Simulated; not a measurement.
# CsFe2As2 (I4/mmm): which magnetic order lies lowest, part 3 of 4

Which of a few magnetic orders of CsFe2As2 (I4/mmm) is lowest at one geometry?

DFT PBE, scalar-relativistic, plane waves, PAW.

### Step 5. Ferromagnetic, larger cell

The input, input.yaml:

```yaml
crystal:
  lattice:
    - [1.8732236042, -1.8732236042, -7.815851096]
    - [1.8732236042, -1.8732236042, 7.815851096]
    - [-3.7464472083, -3.7464472083, 0.0]
  atoms:
    - { symbol: Cs, position: [0.0, 0.0, 0.0] }
    - { symbol: Fe, position: [-0.5, 0.0, -0.25], spin: 2.5 }
    - { symbol: Fe, position: [0.0, 0.5, -0.25], spin: 2.5 }
    - { symbol: As, position: [-0.3410982933, 0.3410982933, 0.0] }
    - { symbol: As, position: [-0.6589017067, 0.6589017067, 0.0] }
    - { symbol: Cs, position: [0.5, 0.5, 0.5] }
    - { symbol: Fe, position: [0.0, 0.5, 0.25], spin: 2.5 }
    - { symbol: Fe, position: [0.5, 1.0, 0.25], spin: 2.5 }
    - { symbol: As, position: [0.1589017067, 0.8410982933, 0.5] }
    - { symbol: As, position: [-0.1589017067, 1.1589017067, 0.5] }
basis:
  ecutwfc: 300
  ecutrho_ratio: 4
kpoints:
  mp_grid: { grid: [4, 4, 4] }
hamiltonian:
  xc: pbe
scf:
  occupations: { method: gaussian, width: 0.05 }
  lower_state_search: "off"
output:
  forces: true
  stress: true
  eigenvalues: true
  populations: true
magnetization:
  spin_polarized: true
```

Launch:

```
$ dft run input.yaml --threads 1 --pin off --max-ram 2560MiB --backend cpu --events-out ev --progress --plain --runs-dir out
```

The program printed:

```text
Warning: basis.ecutwfc = 300 eV is below the records' recommended 420 eV, and the density's cutoff is lower with it unless basis.ecutrho_ratio is high enough to keep the records' density cutoff: compare with a run at a higher cutoff
Warning: basis.ecutrho_ratio = 4 (ecutrho = 1200 eV) is below the records' recommended 1680 eV
Warning: RAYON_NUM_THREADS=1 ignored (pool sized by the plan → 1); use --threads N
Engine: dft, x86_64-unknown-linux-gnu
Pseudopotentials: kind: paw
Pseudopotential: Cs, paw, valence charge 9, recommended cutoff 420 eV (normal), Cs.paw
Pseudopotential: Fe, paw, valence charge 16, recommended cutoff 420 eV (normal), Fe.paw
Pseudopotential: As, paw, valence charge 15, recommended cutoff 420 eV (normal), As.paw
Functional definition: PBE
  parameter kappa = 0.804
  parameter beta = 0.06672455060314922
  exchange = pbe_x(kappa = kappa, mu = beta*pi^2/3)
  correlation = pbe_c(beta = beta)
Crystal: 10 atoms, lattice volume = 219.404 Å³
Basis set: ecut = 300 eV, 2607 PW (Γ), exchange–correlation on 96×96×60 points (8 copies of the dense FFT grid, shifted against one another)
Bands: 92, of which v1, the nominal top of the filled ones, is band 71 counted from 1 (70 counted from 0)
Symmetry: 16 space group operations
Space group: I4/mmm (ITA 139), of the structure as read, at distance tolerance 6.0e-5 Å
Magnetic group: BNS 139.531 (UNI 1191), of the structure as read, at distance tolerance 6.0e-5 Å
k-points: 21 of 64
Non-local potential: Cs, projectors of the file, l = 0: 3, l = 1: 2, l = 2: 2, l = 3: 2
Non-local potential: Fe, projectors of the file, l = 0: 3, l = 1: 2, l = 2: 3, l = 3: 1
Non-local potential: As, projectors of the file, l = 0: 2, l = 1: 2, l = 2: 3, l = 3: 1
PAW form: soft (Blöchl's): semilocal exchange-correlation on the pseudo side does not see the compensation charge
PAW one-centre angular grid: Cs, 194 points (default); XC on 64 Gauss nodes
PAW one-centre angular grid: Fe, 590 points (default); XC on 64 Gauss nodes
PAW one-centre angular grid: As, 590 points (default); XC on 64 Gauss nodes
Initial density: superposition of atomic densities (chi_scale 0.1, normalization cell, long waves kept (reshape's long-wave potential 0.12 eV rms))
Starting moments: Σ|m| = 10 μB on 4 of 10 sites
Initial wavefunctions: pseudopotential atomic-orbital guess
Functional: x = pbe(κ = 0.804, μ = 0.2195149727645171), c = pbe(β = 0.06672455060314922)
SCF iter   1: F=—  HF=-48690.540435 eV  |F-HF|=—  |Δ(HF+E_count)|=         —  Δρ=7.66e-2 (↑2.49e-2 ↓7.66e-2)  dr2=2.02e1  dr2_m=3.30e0  M=5.216 μB ∫|m|=7.167 μB  β_m=0.30  ethr=3.10e-3  ⟨swp⟩=5.8  Hψ=13436  notcnv=0  defer=63
preconditioner: auto → Kerker (q_TF=auto, 2.537 Å⁻¹)  [metal: Δε(μ)=0.005 eV  Ē_g=8.119 eV  σ=0.050 eV  W_gap=0.06  n_scr=56 (ndim 8)  ℏωp=20.4 eV  f_vac=0.004  D(μ)=16.44/eV (n_scr^D=176)]
spin=Collinear: Kerker preconditioning applied to the charge; magnetization (m = ρ↑ − ρ↓) channel mixes plain (no charge-response kernel on spin).
SCF iter   2: F=—  HF=-48689.404308 eV  |F-HF|=—  |Δ(HF+E_count)|=    1.14e0  Δρ=4.69e-2 (↑4.69e-2 ↓1.98e-2)  dr2=5.89e0  dr2_m=1.18e0  M=6.055 μB ∫|m|=7.563 μB  β_m=0.30  ethr=3.10e-3  ⟨swp⟩=2.0  Hψ=5706  notcnv=0  defer=498
SCF iter   3: F=—  HF=-48689.018921 eV  |F-HF|=—  |Δ(HF+E_count)|=   3.85e-1  Δρ=3.16e-2 (↑2.64e-2 ↓3.16e-2)  dr2=2.24e0  dr2_m=1.37e0  M=5.018 μB ∫|m|=6.986 μB  β_m=0.30  ethr=3.10e-3  ⟨swp⟩=2.0  Hψ=4993  notcnv=0  defer=477
SCF iter   4: F=—  HF=-48688.540929 eV  |F-HF|=—  |Δ(HF+E_count)|=   4.78e-1  Δρ=2.15e-2 (↑2.15e-2 ↓1.98e-2)  dr2=3.45e-1  dr2_m=8.14e-1  M=4.883 μB ∫|m|=6.833 μB  β_m=0.30  ethr=1.58e-3  ⟨swp⟩=2.5  Hψ=5810  notcnv=0  defer=484
SCF iter   5: F=—  HF=-48688.616901 eV  |F-HF|=—  |Δ(HF+E_count)|=   7.60e-2  Δρ=2.06e-2 (↑2.06e-2 ↓1.82e-2)  dr2=2.56e-1  dr2_m=7.34e-1  M=4.514 μB ∫|m|=6.530 μB  β_m=0.30  ethr=2.43e-4  ⟨swp⟩=1.6  Hψ=4106  notcnv=0  defer=483
SCF iter   6: F=—  HF=-48688.658533 eV  |F-HF|=—  |Δ(HF+E_count)|=   4.16e-2  Δρ=1.76e-2 (↑1.76e-2 ↓1.39e-2)  dr2=1.29e-1  dr2_m=4.91e-1  M=4.418 μB ∫|m|=6.380 μB  β_m=0.30  ethr=1.80e-4  ⟨swp⟩=2.0  Hψ=6074  notcnv=0  defer=483
SCF iter   7: F=—  HF=-48688.699514 eV  |F-HF|=—  |Δ(HF+E_count)|=   4.10e-2  Δρ=1.26e-2 (↑1.19e-2 ↓1.26e-2)  dr2=2.00e-2  dr2_m=2.96e-1  M=4.406 μB ∫|m|=6.266 μB  β_m=0.30  ethr=9.11e-5  ⟨swp⟩=1.5  Hψ=4024  notcnv=0  defer=491
SCF iter   8: F=—  HF=-48688.747286 eV  |F-HF|=—  |Δ(HF+E_count)|=   4.78e-2  Δρ=1.23e-2 (↑8.47e-3 ↓1.23e-2)  dr2=7.16e-2  dr2_m=2.09e-1  M=4.319 μB ∫|m|=6.108 μB  β_m=0.30  ethr=1.41e-5  ⟨swp⟩=2.0  Hψ=6779  notcnv=0  defer=493
SCF iter   9: F=—  HF=-48688.742105 eV  |F-HF|=—  |Δ(HF+E_count)|=   5.18e-3  Δρ=8.11e-3 (↑7.87e-3 ↓8.11e-3)  dr2=1.92e-3  dr2_m=1.28e-1  M=4.304 μB ∫|m|=6.047 μB  β_m=0.30  ethr=1.41e-5  ⟨swp⟩=2.0  Hψ=6130  notcnv=0  defer=495
SCF iter  10: F=—  HF=-48688.754749 eV  |F-HF|=—  |Δ(HF+E_count)|=   1.26e-2  Δρ=7.31e-3 (↑7.31e-3 ↓7.10e-3)  dr2=3.16e-4  dr2_m=1.04e-1  M=4.206 μB ∫|m|=5.929 μB  β_m=0.30  ethr=1.35e-6  ⟨swp⟩=2.0  Hψ=6140  notcnv=0  defer=491
[... 1 line left out ...]
spin-set hold released at iteration 10 (site moments contracting): the magnetisation degrees of freedom join the quasi-Newton model from the next iteration; the mixer history was flushed
[... 1 line left out ...]
SCF iter  12: F=—  HF=-48688.792137 eV  |F-HF|=—  |Δ(HF+E_count)|=   2.67e-2  Δρ=4.47e-3 (↑4.47e-3 ↓4.05e-3)  dr2=1.61e-3  dr2_m=3.59e-2  M=3.808 μB ∫|m|=5.463 μB  β_m=0.56  ethr=2.23e-7  ⟨swp⟩=3.0  Hψ=7090  notcnv=0  defer=491
SCF iter  13: F=—  HF=-48688.799340 eV  |F-HF|=—  |Δ(HF+E_count)|=   7.20e-3  Δρ=2.37e-3 (↑2.37e-3 ↓1.14e-3)  dr2=6.27e-3  dr2_m=5.24e-3  M=3.511 μB ∫|m|=4.956 μB  β_m=0.62  ethr=2.23e-7  ⟨swp⟩=3.0  Hψ=7869  notcnv=0  defer=493
SCF iter  14: F=—  HF=-48688.802540 eV  |F-HF|=—  |Δ(HF+E_count)|=   3.20e-3  Δρ=1.36e-3 (↑7.29e-4 ↓1.36e-3)  dr2=7.26e-3  dr2_m=5.05e-4  M=3.632 μB ∫|m|=5.094 μB  β_m=0.51  ethr=2.23e-7  ⟨swp⟩=2.5  Hψ=6733  notcnv=0  defer=493
SCF iter  15: F=—  HF=-48688.802038 eV  |F-HF|=—  |Δ(HF+E_count)|=   5.02e-4  Δρ=3.76e-4 (↑3.76e-4 ↓3.05e-4)  dr2=1.61e-4  dr2_m=2.18e-4  M=3.639 μB ∫|m|=5.118 μB  β_m=0.67  ethr=2.23e-7  ⟨swp⟩=2.0  Hψ=6443  notcnv=0  defer=501
SCF iter  16: F=—  HF=-48688.802172 eV  |F-HF|=—  |Δ(HF+E_count)|=   1.34e-4  Δρ=3.09e-4 (↑1.89e-4 ↓3.09e-4)  dr2=1.48e-4  dr2_m=1.19e-4  M=3.624 μB ∫|m|=5.091 μB  β_m=0.70  ethr=1.13e-7  ⟨swp⟩=2.0  Hψ=4561  notcnv=0  defer=506
SCF iter  17: F=—  HF=-48688.802214 eV  |F-HF|=—  |Δ(HF+E_count)|=   4.24e-5  Δρ=1.65e-4 (↑9.53e-5 ↓1.65e-4)  dr2=4.45e-5  dr2_m=3.27e-5  M=3.612 μB ∫|m|=5.068 μB  β_m=0.79  ethr=1.05e-7  ⟨swp⟩=2.0  Hψ=4319  notcnv=0  defer=506
SCF iter  18: F=—  HF=-48688.802175 eV  |F-HF|=—  |Δ(HF+E_count)|=   3.86e-5  Δρ=4.64e-5 (↑2.73e-5 ↓4.64e-5)  dr2=7.17e-6  dr2_m=2.28e-6  M=3.601 μB ∫|m|=5.054 μB  β_m=0.80  ethr=3.14e-8  ⟨swp⟩=2.0  Hψ=4428  notcnv=0  defer=512
SCF iter  19: F=—  HF=-48688.802175 eV  |F-HF|=—  |Δ(HF+E_count)|=   1.82e-8  Δρ=9.69e-6 (↑9.69e-6 ↓6.25e-6)  dr2=7.42e-7  dr2_m=8.51e-8  M=3.598 μB ∫|m|=5.051 μB  β_m=0.83  ethr=5.05e-9  ⟨swp⟩=2.3  Hψ=4830  notcnv=0  defer=512
SCF iter  20: F=—  HF=-48688.802175 eV  |F-HF|=—  |Δ(HF+E_count)|=   1.29e-9  Δρ=3.51e-6 (↑3.51e-6 ↓2.88e-6)  dr2=1.36e-7  dr2_m=1.33e-8  M=3.599 μB ∫|m|=5.052 μB  β_m=0.92  ethr=5.23e-10  ⟨swp⟩=2.0  Hψ=5489  notcnv=0  defer=512
SCF iter  21: F=-48688.802175 eV  HF=-48688.802175 eV  |F-HF|=1.53e-8  |Δ(HF+E_count)|=   1.32e-8  Δρ=1.63e-6 (↑7.98e-7 ↓1.63e-6)  dr2=2.18e-8  dr2_m=1.54e-9  M=3.599 μB ∫|m|=5.052 μB  ethr=7.04e-11  ⟨swp⟩=9.7  Hψ=15600  notcnv=0
SCF 1 converged in 21 iterations: F = -48688.802175 eV  dr2 = 2.18e-8
SCF converged after 21 iterations
Magnetization: 3.5989 μB (72.7994 up, 69.2006 down)
Absolute magnetization: 5.0456 μB (∫|ρ↑−ρ↓|, with the PAW one-centre terms)
Spin contamination: 0.2029 ħ² per cell (⟨S²⟩ above its minimum at these occupations)
Per-site moments (μB) at R_I (Å): [(-0.014897162009568584, 1.4979892605488732), (1.0428631715546173, 0.970629556755744), (1.042863171554617, 0.970629556755744), (-0.07720982873005448, 0.9706295567557442), (-0.07720982873005454, 0.9706295567557438), (-0.014897162009568986, 1.4979892605488734), (1.042863171554617, 0.9706295567557438), (1.0428631715546173, 0.970629556755744), (-0.07720982873005425, 0.970629556755744), (-0.07720982873005444, 0.970629556755744)]
Free energy (F): -48688.802175 eV
Harris-Foulkes:  -48688.802175 eV  (|F-HF|=1.53e-8)
Internal energy: -48688.779045 eV  (E = F + TS)
E sigma→0 (E₀):  -48688.790610 eV
Entropy (-TS):   -0.023131 eV (-2.313 meV/atom)
Fermi energy:    10.763281 eV
--- Per-component energies (eV) ---
  E_band       = -2245.621035
  E_kinetic    = 2115.944568
  E_local      = -28773.889396  (includes V_loc(G=0)·N_el)
  E_nonlocal   = -1705.723922
  E_hartree    = 13844.175095
  E_xc         = -1139.933644
  E_vxc        = -1181.271907  (∫ρ·V_xc dr)
  E_paw        = -22977.548351  (= ΣΔE_a)
  E_vpaw       = -389.022457  (= ΣTr[D̂ρ^β])
  E_aug_tail   = 0.012988  (compensation charges beyond the density's cutoff)
  E_ewald      = -10051.816383
  E_smearing   = -0.023131  (= −TS)
  E_closure    = 0.000000  (closes the sum)
  Σ components = -48688.802175   (vs F -48688.802175, Δ=0.00e0)
--- Forces (eV/Å), atoms counted from 1 ---
  atom   1  Cs     0.00000000     0.00000000     0.00000000
  atom   2  Fe    -0.00000000     0.00000000    -0.00000000
  atom   3  Fe     0.00000000     0.00000000    -0.00000000
  atom   4  As    -0.00000000     0.00000000     0.00852850
  atom   5  As     0.00000000     0.00000000    -0.00852850
  atom   6  Cs     0.00000000     0.00000000     0.00000000
  atom   7  Fe    -0.00000000     0.00000000    -0.00000000
  atom   8  Fe     0.00000000     0.00000000    -0.00000000
  atom   9  As    -0.00000000     0.00000000     0.00852850
  atom  10  As     0.00000000     0.00000000    -0.00852850
  max |Σ_I F_I| component: 6.94e-18 eV/Å
--- Stress (GPa, compression-positive) ---
       -0.147417      -0.005723       0.000000
       -0.005723      -0.147417       0.000000
        0.000000       0.000000       0.061348
  P = ⅓ Tr σ = -0.0778 GPa (-0.778 kbar)
--- Band table (eV; the first three rows and the last of 42) ---
[... 4 lines left out ...]
--- Löwdin populations: 10 sites ---
  site symbol       q [e]    m [muB]
     0     Cs      8.2049    -0.0136
     1     Fe     15.6248     1.0936
     2     Fe     15.6248     1.0936
     3     As     15.4914    -0.1672
     4     As     15.4914    -0.1672
     5     Cs      8.2049    -0.0136
     6     Fe     15.6248     1.0936
     7     Fe     15.6248     1.0936
     8     As     15.4914    -0.1672
     9     As     15.4914    -0.1672
  spilling = 0.007926 (of n_electrons = 142.000000)
```

Run time: 48 s. Hardware: 1 thread of Intel Xeon Platinum 8488C (Sapphire Rapids), shared host; peak memory 0.78 GiB.

Result: volume 21.940 Å³/atom, pressure -0.08 GPa, metallic, moments in the atoms' spheres Fe 1.04; As -0.08 μB.

(Continued in part 4 of 4.)
